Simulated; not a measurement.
# Os (Os (10-10), 8 layers): a single-point run

Wanted: a converged single-point run for Os (Os (10-10), 8 layers), and a check of what comes out. The structure is shown as the input types it.

Method: DFT, PBEsol, all-electron LAPW, scalar-relativistic.

3 further runs of the same task are left out: 3 that didn't finish.

## Step 1: The system as given

Symmetry: Pmma, No. 51, orthorhombic system. Conventional cell: a = 4.311 Å, b = 2.728 Å, c = 23.875 Å, α = 90.00°, β = 90.00°, γ = 90.00°. Around Os (site symmetry mm2) lie 8 Os at 2.67 to 2.73 Å. Around Os (site symmetry mm2) lie 10 Os at 2.67 to 2.73 Å. Os (site symmetry mm2) is surrounded by 12 Os at 2.67 to 2.73 Å.

Coordinates:

```
Os
1.0
     2.72807    0.00000    0.00000
     0.00000    4.31146    0.00000
     0.00000    0.00000   23.87530
Os
8
Direct
  0.00000 0.75000 0.33508
  0.50000 0.25000 0.36806
  0.50000 0.75000 0.43403
  0.00000 0.25000 0.46702
  0.00000 0.75000 0.53298
  0.50000 0.25000 0.56597
  0.50000 0.75000 0.63194
  0.00000 0.25000 0.66492
```

## Step 2: Running it

input.yaml

```yaml
crystal:
  lattice:
    - [2.7280715186, 0.0, 0.0]
    - [0.0, 4.3114586305, 0.0]
    - [0.0, 0.0, 23.8753]
  atoms:
    - { symbol: Os, position: [0.0, 0.75, 0.3350750748] }
    - { symbol: Os, position: [0.5, 0.25, 0.3680600601] }
    - { symbol: Os, position: [0.5, 0.75, 0.43403003] }
    - { symbol: Os, position: [0.0, 0.25, 0.4670150147] }
    - { symbol: Os, position: [0.0, 0.75, 0.5329849853] }
    - { symbol: Os, position: [0.5, 0.25, 0.56596997] }
    - { symbol: Os, position: [0.5, 0.75, 0.6319399399] }
    - { symbol: Os, position: [0.0, 0.25, 0.6649249252] }
kpoints:
  mp_grid: { grid: [15, 10, 1] }
scf:
  occupations: { method: fermi_dirac, width: 0.08 }
hamiltonian:
  xc: pbesol
  pseudopotentials: { kind: all_electron, lapw: { basis_error: 0.001 } }
output:
  forces: true
  stress: true
  eigenvalues: true
  populations: true
  dos: { projected: true, de: 0.2, e_range: [-14, 8] }
efield:
  axis: 3
  amplitude: 0
  dipole_correction: true
```

Command:

```console
$ dft run input.yaml --threads 3 --pin off --max-ram 8192MiB --backend cpu --events-out ev --progress --plain --runs-dir out
```

The log of the run:

```text
Os: projections on atomic orbitals take those of the free atom 1s2 2s2 2p6 3s2 3p6 3d10 4s2 4p6 4d10 4f14 5s2 5p6 5d6 6s2, of charge +0.00 (hamiltonian.pseudopotentials.projection_atoms)
LAPW: plane waves up to 8.821 Å⁻¹, error target 1.0e-3 eV per atom; small_component_spin mean_spin; Os in spheres of 1.335 Å, 40 of its electrons in bands, Dirac shells []
Engine: dft
Pseudopotentials: kind: all_electron
Pseudopotential: Os, LAPW, valence charge 40, Koelling and Harmon's equation, gaussian nucleus
Functional definition: PBEsol
  exchange = pbesol_x
  correlation = pbesol_c
Crystal: 8 atoms, lattice volume = 280.821 Å³
Basis set: ecut = 296.4439781281622 eV, 3241 PW (Γ), exchange–correlation at level 2
Bands: 192, of which v1, the nominal top of the filled ones, is band 160 counted from 1 (159 counted from 0)
Symmetry: 4 space group operations
k-points: 48 of 150
Non-local potential: Os, projectors of the file, none
Initial density: superposition of atomic densities (neutral atoms: chi_scale 0, normalization atom)
Initial wavefunctions: plane waves of lowest kinetic energy (no species holds an atomic orbital)
Functional: x = pbesol(κ = 0.804, μ = 0.12345679012345678), c = pbesol(β = 0.046)
iter 1 solved again at ethr=3.60e-3 eV; its pass at ethr=1.00e-1 eV (dr2=1.15e1 eV) is discarded
SCF iter   1: F=—  HF=-3754335.867693 eV  |F-HF|=—  |Δ(HF+E_count)|=         —  Δρ=2.64e-2  dr2=1.15e1  ethr=3.60e-3  p=-0.000 e·Å  D=-1.20e-14 V/Å  ΔV_dip=0.00 eV  dr2_dipole=1.94e-12  V_vac-E_F(+/−)=6.61/6.61 eV  ⟨swp⟩=2.0  Hψ=58143  notcnv=0
efield: sawtooth ramp at fractional position 0.9500 (placed from the atoms, in the widest stretch of the axis that holds none; the zero of the levels goes with the place), width 0.1000; the density the first Hamiltonian is built on has a dipole p = -0.000 e·Å; the dipole correction subtracts the counter field D = -1.76e-13 V/Å, which shifts the + side's vacuum level by +0.00 eV against the − side's; the planar-averaged density in the ramp window peaks in size at 3.8e-7 e/Å³
preconditioner: auto → LDOS  [metal: Δε(μ)=0.004 eV  Ē_g=40.259 eV  σ=0.080 eV  W_gap=0.01  n_scr=100 (ndim 8)  ℏωp=33.2 eV  f_vac=0.565  D(μ)=7.38/eV (n_scr^D=42)  β→1.0]
SCF iter   2: F=—  HF=-3754335.252518 eV  |F-HF|=—  |Δ(HF+E_count)|=   6.15e-1  Δρ=1.75e-2  dr2=2.28e0  ethr=3.60e-3  p=0.000 e·Å  D=3.37e-6 V/Å  ΔV_dip=-0.00 eV  dr2_dipole=1.31e-10  V_vac-E_F(+/−)=5.19/5.19 eV  ⟨swp⟩=3.0  Hψ=29560  notcnv=0
SCF iter   3: F=—  HF=-3754333.875910 eV  |F-HF|=—  |Δ(HF+E_count)|=    1.38e0  Δρ=5.24e-3  dr2=3.42e-1  ethr=7.11e-4  p=0.000 e·Å  D=8.55e-7 V/Å  ΔV_dip=-0.00 eV  dr2_dipole=6.85e-10  V_vac-E_F(+/−)=5.62/5.62 eV  ⟨swp⟩=3.0  Hψ=29629  notcnv=0
iter 4 solved again at ethr=7.96e-6 eV; its pass at ethr=1.07e-4 eV (dr2=2.55e-2 eV) is discarded
SCF iter   4: F=—  HF=-3754333.730564 eV  |F-HF|=—  |Δ(HF+E_count)|=         —  Δρ=1.39e-3  dr2=2.54e-2  ethr=7.96e-6  p=0.000 e·Å  D=6.93e-7 V/Å  ΔV_dip=-0.00 eV  dr2_dipole=3.10e-10  V_vac-E_F(+/−)=5.42/5.42 eV  ⟨swp⟩=2.0  Hψ=46517  notcnv=0
the basis was enlarged: its passes take 2.1 MiB over the memory plan, 3 of 3 planned eigensolver slots
SCF iter   5: F=—  HF=-3754333.728082 eV  |F-HF|=—  |Δ(HF+E_count)|=   2.48e-3  Δρ=5.55e-4  dr2=1.84e-3  ethr=7.95e-6  p=0.000 e·Å  D=4.57e-7 V/Å  ΔV_dip=-0.00 eV  dr2_dipole=7.27e-11  V_vac-E_F(+/−)=5.31/5.31 eV  ⟨swp⟩=2.9  Hψ=27174  notcnv=0
SCF iter   6: F=—  HF=-3754333.728205 eV  |F-HF|=—  |Δ(HF+E_count)|=   1.23e-4  Δρ=2.12e-4  dr2=4.50e-4  ethr=5.75e-7  p=0.000 e·Å  D=2.10e-7 V/Å  ΔV_dip=-0.00 eV  dr2_dipole=5.59e-12  V_vac-E_F(+/−)=5.26/5.26 eV  ⟨swp⟩=3.0  Hψ=28374  notcnv=0
SCF iter   7: F=—  HF=-3754333.728207 eV  |F-HF|=—  |Δ(HF+E_count)|=   2.13e-6  Δρ=6.59e-5  dr2=5.87e-5  ethr=1.41e-7  p=0.000 e·Å  D=5.01e-8 V/Å  ΔV_dip=-0.00 eV  dr2_dipole=2.05e-12  V_vac-E_F(+/−)=5.22/5.22 eV  ⟨swp⟩=3.0  Hψ=28730  notcnv=0
SCF iter   8: F=—  HF=-3754333.728218 eV  |F-HF|=—  |Δ(HF+E_count)|=   1.09e-5  Δρ=4.16e-5  dr2=6.40e-6  ethr=1.83e-8  p=0.000 e·Å  D=1.84e-8 V/Å  ΔV_dip=-0.00 eV  dr2_dipole=1.24e-12  V_vac-E_F(+/−)=5.21/5.21 eV  ⟨swp⟩=3.0  Hψ=28578  notcnv=0
SCF iter   9: F=—  HF=-3754333.728227 eV  |F-HF|=—  |Δ(HF+E_count)|=   8.94e-6  Δρ=1.36e-5  dr2=7.20e-7  ethr=2.00e-9  p=0.000 e·Å  D=3.34e-9 V/Å  ΔV_dip=-0.00 eV  dr2_dipole=5.12e-14  V_vac-E_F(+/−)=5.20/5.20 eV  ⟨swp⟩=3.0  Hψ=28758  notcnv=0
```

It took 15 min on 3 threads of Arm Neoverse V2, shared host.

## Step 3: What went wrong

The job was cancelled at its limit on wall time. What it printed up to there is unfinished.

The size of the job: 8 atoms, 192 bands, 9 SCF cycles over all loops.

What to do: allow more time or more cores.

## Step 4: Outcome

| quantity | value |
| --- | --- |
| ending | out of time, 9 SCF cycles |
| cause | time limit |

